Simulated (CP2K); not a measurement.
# AlIClF (SMILES [F][Al]([Cl])[I]), step by step

We compute a geometry optimisation (PM3), then vibrational wavenumbers of AlIClF. 

The calculation is run with CP2K 2026.2.

### 1 Starting point

AlIClF: 4 atoms, total charge 0, spin state singlet. SMILES: `[F][Al]([Cl])[I]`. All atoms were displaced at random from a relaxed shape. The run starts from this shape.

Bond lengths: F1–Al2 1.676 Å, Al2–Cl3 1.995 Å, Al2–I4 2.456 Å. Angles: F1–Al2–Cl3 123.0°, F1–Al2–I4 114.5°, Cl3–Al2–I4 122.4°.

### 2 A structure relaxation at PM3 (run 1)

Contents of molecule.xyz:

```xyz
4

F      0.434296     0.721280     1.551389
Al     0.082996    -0.091741     0.128621
Cl     0.988699    -1.786567    -0.407831
I     -1.535948     1.050114    -1.322473
```

Contents of calc.inp:

```
&GLOBAL
  PROJECT_NAME calc
  RUN_TYPE GEO_OPT
  PRINT_LEVEL LOW
&END GLOBAL

&FORCE_EVAL
  METHOD QS
  &DFT
    CHARGE 0
    MULTIPLICITY 1
    &QS
      METHOD PM3
      EPS_DEFAULT 1.0E-10
      &SE
        &COULOMB
          CUTOFF [angstrom] 50
          RC_RANGE [angstrom] 0
        &END COULOMB
        &EXCHANGE
          CUTOFF [angstrom] 50
          RC_RANGE [angstrom] 0
        &END EXCHANGE
      &END SE
    &END QS
    # no periodic images
    &POISSON
      PERIODIC NONE
      POISSON_SOLVER ANALYTIC
    &END POISSON
    &SCF
      SCF_GUESS ATOMIC
      EPS_SCF 1.0E-07
      MAX_SCF 100
      ADDED_MOS 2
      &DIAGONALIZATION
        ALGORITHM STANDARD
      &END DIAGONALIZATION
      &MIXING
        METHOD DIRECT_P_MIXING
        ALPHA 0.4
      &END MIXING
    &END SCF
    &PRINT
      &MOMENTS
        PERIODIC F
        REFERENCE COM
        MAX_MOMENT 1
      &END MOMENTS
      &MULLIKEN OFF
      &END MULLIKEN
      &HIRSHFELD OFF
      &END HIRSHFELD
    &END PRINT
  &END DFT
  # structure
  &SUBSYS
    &CELL
      ABC [angstrom] 18.5 18.8 18.9
      PERIODIC NONE
    &END CELL
    &TOPOLOGY
      COORD_FILE_NAME molecule.xyz
      COORD_FILE_FORMAT XYZ
      &CENTER_COORDINATES
      &END CENTER_COORDINATES
    &END TOPOLOGY
  &END SUBSYS
&END FORCE_EVAL

&MOTION
  &GEO_OPT
    OPTIMIZER BFGS
    MAX_ITER 100
    MAX_FORCE 1.0E-04
    RMS_FORCE 6.7E-05
  &END GEO_OPT
  # extra output
  &PRINT
    &TRAJECTORY
      &EACH
        GEO_OPT 1
      &END EACH
    &END TRAJECTORY
    &FORCES ON
      &EACH
        GEO_OPT 1
      &END EACH
    &END FORCES
    &RESTART OFF
    &END RESTART
    &RESTART_HISTORY OFF
    &END RESTART_HISTORY
  &END PRINT
&END MOTION
```

Run with:

```
OMP_NUM_THREADS=1 cp2k.psmp -i calc.inp -o calc.out
```

The program printed:

```text
CP2K| version string:                                       CP2K version 2026.2
[...]
 GLOBAL| Method name                                                        CP2K
[...]
 GLOBAL| Run type                                                        GEO_OPT
[...]
                             - Atoms:                                          4
[...]
                             - Spherical basis functions:                     16
[...]
 Number of electrons:                                                         24
[...]
     1 P_Mix/Diag. 0.40E+00    0.0     0.62907210       -38.4790445255 -3.85E+01
[...]
  *** SCF run converged in    34 steps ***
[...]
 ENERGY| Total FORCE_EVAL ( QS ) energy [hartree]            -40.456212161490271
[...]
 OPT| Step number                                                              0
[...]
 OPT| Total energy [hartree]                                      -40.4562121615
[...]
 OPT| Step number                                                              8
[...]
 OPT| Total energy [hartree]                                      -40.4591095725
[...]
 OPT| Step number                                                              9
[...]
 OPT| Total energy [hartree]                                      -40.4591097791
[...]
 ***                    GEOMETRY OPTIMIZATION COMPLETED                      ***
[...]
    10 DIIS/Diag.  0.12E-06    0.0     0.00000009       -40.4591097791 -1.99E-13
  *** SCF run converged in    10 steps ***
  Core-core repulsion energy [eV]:                            924.06736175337846
  Core Hamiltonian energy [eV]:                             -1830.95017633963903
  Two-electron integral energy [eV]:                         -388.13110421571957
  Electronic energy [eV]:                                   -2025.01572844749853
  Total energy [eV]:                                        -1100.94836669412030
  Atomic reference energy [eV]:                              1094.52277327956972
  Heat of formation [kcal/mol]:                              -148.17771602467141
[...]
 SE_DIPOLE| Moment [Debye]         -1.83990957       1.36956721      -1.45294044
 SE_DIPOLE| Derivative [a.u.]       0.00000000       0.00000000       0.00000000
 ENERGY| Total FORCE_EVAL ( QS ) energy [hartree]            -40.459109779117625
[...]
```

It took 1.1 s on 1 thread of Intel Xeon 6975P-C (Granite Rapids), shared host; peak memory 0.19 GiB.

Step by step:

```
step  energy from the first frame kept (eV)  largest force (eV/Å)
   1                                 0.0000                0.6223
   2                                -0.0289                0.3618
   3                                -0.0343                0.2939
   4                                -0.0367                0.1300
   5                                -0.0379                0.1185
   6                                -0.0386                0.1190
   7                                -0.0388                0.0499
   8                                -0.0389                0.0070
   9                                -0.0389                0.0061
  10                                -0.0389                0.0061
```

After the run. Bond lengths: F1–Al2 1.644 Å, Al2–Cl3 1.910 Å, Al2–I4 2.499 Å. Angles: F1–Al2–Cl3 129.2°, F1–Al2–I4 114.9°, Cl3–Al2–I4 115.9°.

### 3 Vibrational wavenumbers at PM3 (run 2)

Contents of molecule.xyz:

```xyz
4

F      9.954473    10.488770    10.910210
Al     9.672204     9.679689     9.507589
Cl    10.431790     8.041430     8.886807
I      8.006059    10.756113     7.987256
```

Changes to calc.inp since step 2:

```diff
@@ -2,6 +2,5 @@
   PROJECT_NAME calc
-  RUN_TYPE GEO_OPT
+  RUN_TYPE VIBRATIONAL_ANALYSIS
   PRINT_LEVEL LOW
 &END GLOBAL
-
 &FORCE_EVAL
@@ -25,3 +24,2 @@
     &END QS
-    # no periodic images
     &POISSON
@@ -32,3 +30,3 @@
       SCF_GUESS ATOMIC
-      EPS_SCF 1.0E-07
+      EPS_SCF 1.0E-08
       MAX_SCF 100
@@ -55,6 +53,5 @@
   &END DFT
-  # structure
   &SUBSYS
     &CELL
-      ABC [angstrom] 18.5 18.8 18.9
+      ABC [angstrom] 18.4 18.7 18.9
       PERIODIC NONE
@@ -69,27 +66,10 @@
 &END FORCE_EVAL
-
-&MOTION
-  &GEO_OPT
-    OPTIMIZER BFGS
-    MAX_ITER 100
-    MAX_FORCE 1.0E-04
-    RMS_FORCE 6.7E-05
-  &END GEO_OPT
-  # extra output
+&VIBRATIONAL_ANALYSIS
+  DX 0.02
+  INTENSITIES T
+  NPROC_REP 1
   &PRINT
-    &TRAJECTORY
-      &EACH
-        GEO_OPT 1
-      &END EACH
-    &END TRAJECTORY
-    &FORCES ON
-      &EACH
-        GEO_OPT 1
-      &END EACH
-    &END FORCES
-    &RESTART OFF
-    &END RESTART
-    &RESTART_HISTORY OFF
-    &END RESTART_HISTORY
+    &PROGRAM_RUN_INFO ON
+    &END PROGRAM_RUN_INFO
   &END PRINT
-&END MOTION
+&END VIBRATIONAL_ANALYSIS
```

Run with:

```
OMP_NUM_THREADS=1 cp2k.psmp -i calc.inp -o calc.out
```

The program printed:

```text
CP2K| version string:                                       CP2K version 2026.2
[...]
 GLOBAL| Method name                                                        CP2K
[...]
 GLOBAL| Run type                                           VIBRATIONAL_ANALYSIS
[...]
                             - Atoms:                                          4
[...]
                             - Spherical basis functions:                     16
[...]
  Dipole moment [Debye]
    X=    0.00055561 Y=   -0.00055419 Z=    0.00260187     Total=     0.00271763
 VIB|
[...]
 VIB|Frequency (cm^-1)  9.3596004226E+01    1.1927717478E+02    1.4790492766E+02
 VIB|IR int (KM/Mole)   2.5611660058E+00    3.3633553836E+00    5.9083829249E+01
[...]
 VIB|Frequency (cm^-1)  3.3967196259E+02    5.0019952653E+02    9.9220284983E+02
 VIB|IR int (KM/Mole)   7.2612834139E+00    9.7955293306E+01    1.9630025077E+02
[...]
```

It took 1.6 s on 1 thread of Intel Xeon 6975P-C (Granite Rapids), shared host; peak memory 0.19 GiB.

### 4 Outcome

| quantity | value |
| --- | --- |
| run 1, PM3: total energy at the end | -40.45911 Eh |
| run 1, PM3: dipole moment | 2.72 D |
| run 1, PM3: heat of formation | -148.2 kcal/mol |
| run 2, PM3: lowest harmonic wavenumber | 94 cm⁻¹ |
| run 2, PM3: highest harmonic wavenumber | 992 cm⁻¹ |
| run 2, PM3: zero-point energy | 13.1 kJ/mol |

What this shows: The optimisation (run 1, PM3) took 9 steps. All 6 modes (run 2, PM3) are real, so the shape is a minimum at this level.
